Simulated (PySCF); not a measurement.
# C5H5FO: the cost of one run

Computed with PySCF 2.14.0, with density-fitted response routines of our own, on a single molecule in the gas phase. Atoms count from 0, in the outputs and in this text.

## (1) The starting structure

12 atoms, charge 0, multiplicity 1; geometry from: GFN2-xTB, normal-mode sample at 300 K. It lies 0.38 eV above the xTB minimum.

Bonds of the start (Å): C0–C1 1.36, C1–C2 1.45, C2–C3 1.37, C3–C4 1.49, C4–O5 1.17, C4–F6 1.33, C0–H7 1.04, C0–H8 1.08, C1–H9 1.09, C2–H10 1.10, C3–H11 1.08.

## (2) Shielding tensors: PBE0/pcSseg-1

Job settings and geometry (Å):

```
{"job": {"kind": "nmr", "xc": "PBE0", "basis": "pcSseg-1"}, "charge": 0, "multiplicity": 1}
C     -2.296000     0.072278     0.589167
C     -1.010176     0.189179     0.172512
C      0.098945    -0.647045     0.596589
C      1.396434    -0.425405     0.230249
C      1.825602     0.548766    -0.810686
O      1.254921     1.418904    -1.339523
F      3.102284     0.359542    -1.146542
H     -2.496339    -0.631374     1.325349
H     -3.032502     0.706146     0.120876
H     -0.642946     0.856495    -0.605682
H     -0.057031    -1.241812     1.506686
H      2.241958    -0.922053     0.677763
```

Level: GIAO PBE0/pcSseg-1 NMR shielding, non-relativistic, gas phase.

The run is started by

```bash
$ OMP_NUM_THREADS=1 python probes_run.py task.json out
```

One launch serves the whole session: the jobs run in the order shown.

**Question.** How long does this first job take on 1 thread of Arm Neoverse V1, shared host, and how much memory does it need?

About 18 s, with a peak of 0.69 GiB.
